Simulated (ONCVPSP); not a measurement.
**Pseudopotential generation for P: ONCV, LDA (Perdew-Wang 92)**

Do these settings give a usable potential? It is generated, then checked for transferability, scattering, ghosts and hardness.

Method: ONCVPSP 4.0.1.1 (patched build), LDA (Perdew-Wang 92), scalar-relativistic.

**1. The design**

Typed settings, in words:

- element: phosphorus (P, Z = 15)
- type: optimised norm-conserving Vanderbilt (ONCV)
- frozen core: [Ne]
- valence charge: 5
- reference configuration: 3s2 3p3
- partial waves: 3s: rc 1.35 bohr, ncon 4, nbas 8, qcut 4.1 1/bohr, 3 projectors, debl 2.2 Ha; 3p: rc 1.45 bohr, ncon 3, nbas 8, qcut 5.5 1/bohr, 1 projector
- local potential: polynomial inside 1.25 bohr (lpopt 5, dvloc0 3 Ha)
- core correction: polynomial model core, fcfact 0.55

An earlier all-electron run gives the scale for the radii.

All-electron outer shells of the reference configuration (LDA (PZ), scalar-relativistic, ld1.x):

```
shell  level (eV)  outermost node (bohr)  outermost maximum (bohr)
   2s     -173.14                   0.14                      0.42
   2p     -124.52                      –                      0.35
   3s      -14.02                   0.66                      1.56
   3p       -5.60                   0.64                      1.83
```

**2. The generation run**

Contents of P.dat:

```
# ATOM AND REFERENCE CONFIGURATION
# atsym  z   nc   nv     iexc    psfile
  P 15.00    3    2  -001012      upf
#
#   n    l    f
    1    0    2.00
    2    0    2.00
    2    1    6.00
    3    0    2.00
    3    1    3.00
#
# PSEUDOPOTENTIAL AND OPTIMIZATION
# lmax
    1
#
#   l,   rc,      ep,       ncon, nbas, qcut
    0    1.35    0.00    4    8    4.10
    1    1.45    0.00    3    8    5.50
#
# LOCAL POTENTIAL
# lloc, lpopt,  rc(5),   dvloc0
    4    5    1.25    3.00
#
# VANDERBILT-KLEINMAN-BYLANDER PROJECTORs
# l, nproj, debl
    0    3    2.20
    1    1    0.50
#
# MODEL CORE CHARGE
# icmod, fcfact, rcfact
    1    0.55    0.00
#
# LOG DERIVATIVE ANALYSIS
# epsh1, epsh2, depsh
   -2.00    5.00    0.02
#
# OUTPUT GRID
# rlmax, drl
    6.00    0.01
#
# TEST CONFIGURATIONS
# ncnf
    4
# nvcnf
#   n    l    f
    2
    3    0    2.00
    3    1    2.00
#
    2
    3    0    2.00
    3    1    1.00
#
    2
    3    0    2.00
    3    1    0.00
#
    2
    3    0    2.00
    3    1    2.50
#
```

Launch:

```
$ oncvpsp.x < P.dat > P.out
```

Output in P.out (without the consistency checks and plot data):

```text
ONCVPSP  (Optimized Norm-Conservinng Vanderbilt PSeudopotential)
scalar-relativistic version 4.0.1.1, modified

#   n    l    f        energy (Ha)
    1    0    2.00    -7.6293864E+01
    2    0    2.00    -6.3630301E+00
    2    1    6.00    -4.5759359E+00
    3    0    2.00    -5.1509877E-01
    3    1    3.00    -2.0567720E-01

Reference configufation results
  iterations    23
  all-electron total energy (Ha)   -3.40788524D+02

Begin loop to  construct optimized pseudo wave functions
and semi-local pseudopoentials for all angular momenta

   Wellstate for l =  0  n =  5
     eigenvalue =   1.6849
     asymptotic potential =   2.1849
     half-point radius =  4.0279

   Wellstate for l =  0  n =  5
     eigenvalue =   3.8849
     asymptotic potential =   4.3849
     half-point radius =  2.7023

Calculating optimized projector #   1

 for l=   0

    Fraction of norm inside rc  0.232670
    Optimizing pswf for qcut=   4.11 a_B^-1,  ecut=   8.46 Ha
    Residual kinetic energy error=  2.99D-03 Ha

    Energy error per electron        Cutoff
         Ha          eV             Ha
         0.01000     0.27211        6.66
         0.00100     0.02721       11.62
         0.00010     0.00272       37.13
         0.00001     0.00027       68.91

Calculating optimized projector #   2

 for l=   0

    Fraction of norm inside rc  0.082673
    Optimizing pswf for qcut=   4.11 a_B^-1,  ecut=   8.46 Ha
    Residual kinetic energy error=  9.95D-03 Ha

    Energy error per electron        Cutoff
         Ha          eV             Ha
         0.01000     0.27211        8.67
         0.00100     0.02721       82.68
         0.00010     0.00272      127.98
         0.00001     0.00027      162.41

Calculating optimized projector #   3

 for l=   0

    Fraction of norm inside rc  0.092927
    Optimizing pswf for qcut=   4.11 a_B^-1,  ecut=   8.46 Ha
    Residual kinetic energy error=  8.22D-02 Ha

    Energy error per electron        Cutoff
         Ha          eV             Ha
         0.01000     0.27211       17.02
         0.00100     0.02721      149.95
         0.00010     0.00272      175.30
         0.00001     0.00027      228.59

Calculating optimized projector #   1

 for l=   1

    Fraction of norm inside rc  0.174674
    Optimizing pswf for qcut=   5.50 a_B^-1,  ecut=  15.12 Ha
    Residual kinetic energy error=  9.63D-06 Ha

    Energy error per electron        Cutoff
         Ha          eV             Ha
         0.01000     0.27211        3.07
         0.00100     0.02721        4.84
         0.00010     0.00272       11.32
         0.00001     0.00027       15.05

Construct Vanderbilt / Kleinmman-Bylander projectors

B matrix Hermiticity error, ll=   0
   1   2   -9.9675E-05
   1   3   -2.5830E-04
   2   3   -9.7208E-05

  Orthonormal projector coefficients -7.2928E+01  9.4343E+00  1.6799E+00

Model core correction analysis
  based on d2Exc/dn_idn_j

d2excae - all-electron derivatives

   -1.105128D-02   -6.518143D-03
   -6.518914D-03   -3.896950D-03

d2excps - pseudofunction derivatives with no core correction

   -1.591162D-02   -9.491701D-03
   -9.493528D-03   -5.676711D-03

rms 2nd derivative error    3.334699E-03

Polynomial model core charge

d2excps - pseudofunction derivatives with core correction

   -1.148549D-02   -6.917405D-03
   -6.918179D-03   -4.170794D-03

rms 2nd derivative error    3.815603E-04

Pseudoatom total energy   -6.462529

Diagnostic tests using Vanderbilt-Kleinman-Bylander pseudopotentials
  1 or more projectors used as specified by nproj input data

   l    rcore       rmatch      e in        delta e   norm test  slope test

   0   1.3542428   1.3953606  -0.5150988  -0.0000014   1.0000313   1.0000144
   0   1.3542428   1.3953606   1.6849012   0.0000157   1.0002062   1.0002062
   0   1.3542428   1.3953606   3.8849012   0.0000016   1.0003015   1.0003015

   1   1.4550312   1.4992091  -0.2056772  -0.0000134   0.9999724   1.0001333

 Testing for bound ghosts
   n   l    E NL Schr. Eq   E Basis Diag.   E Cutoff

       0                       -5.425410    188.82  WARNING - GHOST(-)
   1   0       -0.515100       -0.492675    188.82

   2   1       -0.205691       -0.163246    103.91

 Testing for highly-localized positive-energy ghosts
       l    <radius>/rc     E Basis Diag.   E Cutoff

       0        0.657169       54.961322    188.82  WARNING - GHOST(+)

       0        0.736523       86.597500    188.82  WARNING - GHOST(+)

Test configuration 0

   n   l     f        eae           eps        diff
   1   0  2.0000  -76.29386425
   2   0  2.0000   -6.36303011
   2   1  6.0000   -4.57593588
   3   0  2.0000   -0.51509877   -0.51510014   -1.37D-06
   3   1  3.0000   -0.20567720   -0.20569064   -1.34D-05

    Total energies and differences
      AE_ref= -3.40788524D+02  AE_tst= -3.40788524D+02  dif=  0.00D+00
      PS_ref= -6.46252881D+00  PS_tst= -6.46252881D+00  dif= -1.51D-14
      PSP excitation error=  1.51D-14

Test configuration 1

   n   l     f        eae           eps        diff
   1   0  2.0000  -76.69251467
   2   0  2.0000   -6.75345393
   2   1  6.0000   -4.96718825
   3   0  2.0000   -0.85702788   -0.85667835    3.50D-04
   3   1  2.0000   -0.52553780   -0.52527904    2.59D-04

    Total energies and differences
      AE_ref= -3.40788524D+02  AE_tst= -3.40427834D+02  dif=  3.61D-01
      PS_ref= -6.46252881D+00  PS_tst= -6.10190952D+00  dif=  3.61D-01
      PSP excitation error=  7.10D-05

Test configuration 2

   n   l     f        eae           eps        diff
   1   0  2.0000  -77.18409326
   2   0  2.0000   -7.22761437
   2   1  6.0000   -5.44299769
   3   0  2.0000   -1.24992856   -1.24879832    1.13D-03
   3   1  1.0000   -0.89633635   -0.89541240    9.24D-04

    Total energies and differences
      AE_ref= -3.40788524D+02  AE_tst= -3.39720632D+02  dif=  1.07D+00
      PS_ref= -6.46252881D+00  PS_tst= -5.39522730D+00  dif=  1.07D+00
      PSP excitation error=  5.90D-04

Test configuration 3

   n   l     f        eae           eps        diff
   1   0  2.0000  -77.75925623
   2   0  2.0000   -7.77448493
   2   1  6.0000   -5.99247477
   3   0  2.0000   -1.68103356   -1.67880750    2.23D-03

    Total energies and differences
      AE_ref= -3.40788524D+02  AE_tst= -3.38622218D+02  dif=  2.17D+00
      PS_ref= -6.46252881D+00  PS_tst= -4.29812817D+00  dif=  2.16D+00
      PSP excitation error=  1.91D-03

Test configuration 4

   n   l     f        eae           eps        diff
   1   0  2.0000  -76.48065564
   2   0  2.0000   -6.54673647
   2   1  6.0000   -4.75996336
   3   0  2.0000   -0.67861524   -0.67848964    1.26D-04
   3   1  2.5000   -0.35827485   -0.35819679    7.81D-05

    Total energies and differences
      AE_ref= -3.40788524D+02  AE_tst= -3.40648212D+02  dif=  1.40D-01
      PS_ref= -6.46252881D+00  PS_tst= -6.32222091D+00  dif=  1.40D-01
      PSP excitation error=  3.93D-06
```

It took 3.5 s on 1 thread of Neoverse-N1, shared host.

Partial waves on a coarse radial grid (AE all-electron, PS pseudo):

| r (bohr) | 3p AE | 3p PS | 3s AE | 3s PS |
| --- | --- | --- | --- | --- |
| 0.072 | -0.0841 | 0.0028 | 0.1852 | 0.0176 |
| 0.145 | -0.2043 | 0.0113 | -0.0214 | 0.0364 |
| 0.217 | -0.2793 | 0.0252 | -0.2306 | 0.0572 |
| 0.290 | -0.3012 | 0.0447 | -0.3522 | 0.0817 |
| 0.362 | -0.2794 | 0.0689 | -0.3801 | 0.1104 |
| 0.435 | -0.2262 | 0.0983 | -0.3371 | 0.1447 |
| 0.507 | -0.1548 | 0.1315 | -0.2488 | 0.1838 |
| 0.580 | -0.0719 | 0.1691 | -0.1329 | 0.2284 |
| 0.652 | 0.0138 | 0.2092 | -0.0075 | 0.2767 |
| 0.725 | 0.1001 | 0.2522 | 0.1203 | 0.3293 |
| 0.798 | 0.1829 | 0.2967 | 0.2420 | 0.3851 |
| 0.870 | 0.2593 | 0.3413 | 0.3518 | 0.4424 |
| 0.942 | 0.3292 | 0.3857 | 0.4493 | 0.5009 |
| 1.015 | 0.3929 | 0.4296 | 0.5345 | 0.5599 |
| 1.088 | 0.4494 | 0.4716 | 0.6060 | 0.6162 |
| 1.160 | 0.4979 | 0.5101 | 0.6635 | 0.6665 |
| 1.232 | 0.5396 | 0.5453 | 0.7090 | 0.7094 |
| 1.305 | 0.5752 | 0.5771 | 0.7437 | 0.7437 |
| 1.378 | 0.6046 | 0.6049 | 0.7681 | 0.7681 |
| 1.450 | 0.6279 | 0.6279 | 0.7833 | 0.7832 |
| 1.522 | 0.6460 | 0.6460 | 0.7906 | 0.7906 |
| 1.595 | 0.6596 | 0.6596 | 0.7912 | 0.7912 |
| 1.668 | 0.6690 | 0.6690 | 0.7860 | 0.7859 |
| 1.740 | 0.6744 | 0.6744 | 0.7759 | 0.7759 |
| 1.812 | 0.6765 | 0.6765 | 0.7619 | 0.7618 |
| 1.885 | 0.6756 | 0.6756 | 0.7443 | 0.7443 |

Densities times 4π (e/bohr³); a dash where the program caps the true core:

| r (bohr) | pseudo valence | true core | model core |
| --- | --- | --- | --- |
| 0.072 | 0.1235 | – | 19.92 |
| 0.217 | 0.1795 | – | 19.55 |
| 0.362 | 0.2947 | – | 17.84 |
| 0.507 | 0.4648 | – | 14.38 |
| 0.652 | 0.669 | 19.07 | 9.826 |
| 0.798 | 0.8803 | 6.911 | 5.439 |
| 0.942 | 1.068 | 2.488 | 2.405 |
| 1.088 | 1.205 | 0.8792 | 0.8792 |
| 1.232 | 1.251 | 0.3158 | 0.3158 |
| 1.378 | 1.199 | 0.1121 | 0.1121 |
| 1.522 | 1.08 | 0.04069 | 0.04069 |
| 1.668 | 0.9266 | 0.01462 | 0.01462 |
| 1.812 | 0.7717 | 0.005362 | 0.005362 |

**3. Transferability, from the output's test configurations**

Excitation and ionisation energies from 3s2 3p3, with the error of the potential.

```csv
valence configuration,charge,ΔE all-electron (eV),error AE − PS (meV)
3s2 3p2,+1,9.815,+1.9
3s2 3p1,+2,29.059,+16
3s2 3p0,+3,58.948,+52
3s2 3p2.5,+0.5,3.818,+0.1
```

**4. Logarithmic derivatives**

Taken from the files of the generation run. The phase is arctan(r·R′/R) of the radial function R, unwrapped, with energies in Ha. A pole is an energy at which the radial function vanishes at the test radius. The pseudo phase is shifted by a multiple of π to meet the all-electron one at the reference energy. Levels narrower than the energy grid can be missing from the poles. The last column is the largest difference on the grid between −0.5 and +0.5 Ha.

| channel | radius (bohr) | reference (Ha) | poles AE | poles PS | window around the reference with phases within 0.05 rad (Ha) | largest difference near zero (rad) |
| --- | --- | --- | --- | --- | --- | --- |
| s | 1.37 | -0.52 | 4.22 | 4.22 | the whole range | 0.000 |
| p | 1.47 | -0.21 | 3.51 | 2.88 | below 2.7 | 0.007 |

Phases (rad) along the scan:

| E (Ha) | p AE | p PS | s AE | s PS |
| --- | --- | --- | --- | --- |
| -1.98 | 0.970 | 0.945 | 0.728 | 0.729 |
| -1.62 | 0.852 | 0.830 | 0.534 | 0.534 |
| -1.26 | 0.678 | 0.659 | 0.262 | 0.262 |
| -0.90 | 0.414 | 0.401 | -0.082 | -0.082 |
| -0.54 | 0.034 | 0.030 | -0.437 | -0.437 |
| -0.18 | -0.397 | -0.398 | -0.730 | -0.730 |
| 0.18 | -0.754 | -0.758 | -0.942 | -0.942 |
| 0.54 | -0.997 | -1.008 | -1.091 | -1.091 |
| 0.90 | -1.157 | -1.174 | -1.199 | -1.199 |
| 1.26 | -1.267 | -1.290 | -1.279 | -1.279 |
| 1.62 | -1.347 | -1.375 | -1.341 | -1.341 |
| 1.98 | -1.408 | -1.442 | -1.390 | -1.390 |
| 2.34 | -1.456 | -1.498 | -1.430 | -1.430 |
| 2.70 | -1.496 | -1.547 | -1.464 | -1.464 |
| 3.06 | -1.532 | -1.594 | -1.494 | -1.494 |
| 3.42 | -1.563 | -1.642 | -1.520 | -1.520 |
| 3.78 | -1.593 | -1.694 | -1.544 | -1.544 |
| 4.14 | -1.621 | -1.758 | -1.566 | -1.566 |
| 4.50 | -1.651 | -1.844 | -1.587 | -1.587 |
| 4.86 | -1.681 | -1.976 | -1.607 | -1.607 |

**5. Plane-wave cutoff and ghosts**

From the same output: the cutoffs (Ha) at which the residual kinetic energy of the hardest occupied pseudo-wave falls to 1 and 0.1 mHa per electron are 12 Ha and 37 Ha.

The program's own ghost test: GHOST(-) flagged for s at -147.6 eV; GHOST(+) flagged for s at 1495.6 eV, s at 2356.4 eV.

Cutoff (Ha) at which the first wave of each channel reaches a given error (Ha per electron):

| error | s | p |
| --- | --- | --- |
| 1.0e-02 | 6.7 | 3.1 |
| 3.2e-03 | 8.4 | 3.8 |
| 1.0e-03 | 11.6 | 4.8 |
| 3.2e-04 | 20.4 | 8.8 |
| 1.0e-04 | 37.1 | 11.3 |
| 3.2e-05 | 59.1 | 13.2 |
| 1.0e-05 | 68.9 | 15.1 |

**6. Outcome**

| quantity | value |
| --- | --- |
| cutoffs for 1 and 0.1 mHa per electron, occupied waves | 12 Ha and 37 Ha |
| bound ghosts | s at -147.63 eV |
| GHOST(+) flags | s at 1496 eV, s at 2356 eV |
| largest test error (AE − PS) | +52 meV, for 3s2 3p0 |
| largest phase difference near zero energy, channels read | 0.007 rad |
| rms error of d²Exc/dn², without and with the model core | 3.33 and 0.38 mHa |

It has a bound ghost (s), a state that the atom doesn't have, and that rules the file out. The worst unpolarised test, 3s2 3p0, is off by 52 meV on 58.9 eV; by total energies transferability rates as fair. That test lies far up in energy; among those under 40 eV, nearer to bonding, the largest error is 16 meV. It counts as soft on the atom at that tolerance, with 12 Ha needed at the looser tolerance. The tighter tolerance needs 37 Ha, and converged work needs a cutoff nearer that. At the looser tolerance the 3s wave is the slowest; 3p needs 5 Ha. Near zero energy the phases of the channels with partial waves agree within 0.007 rad. The program also flags highly localised states, GHOST(+) (s).
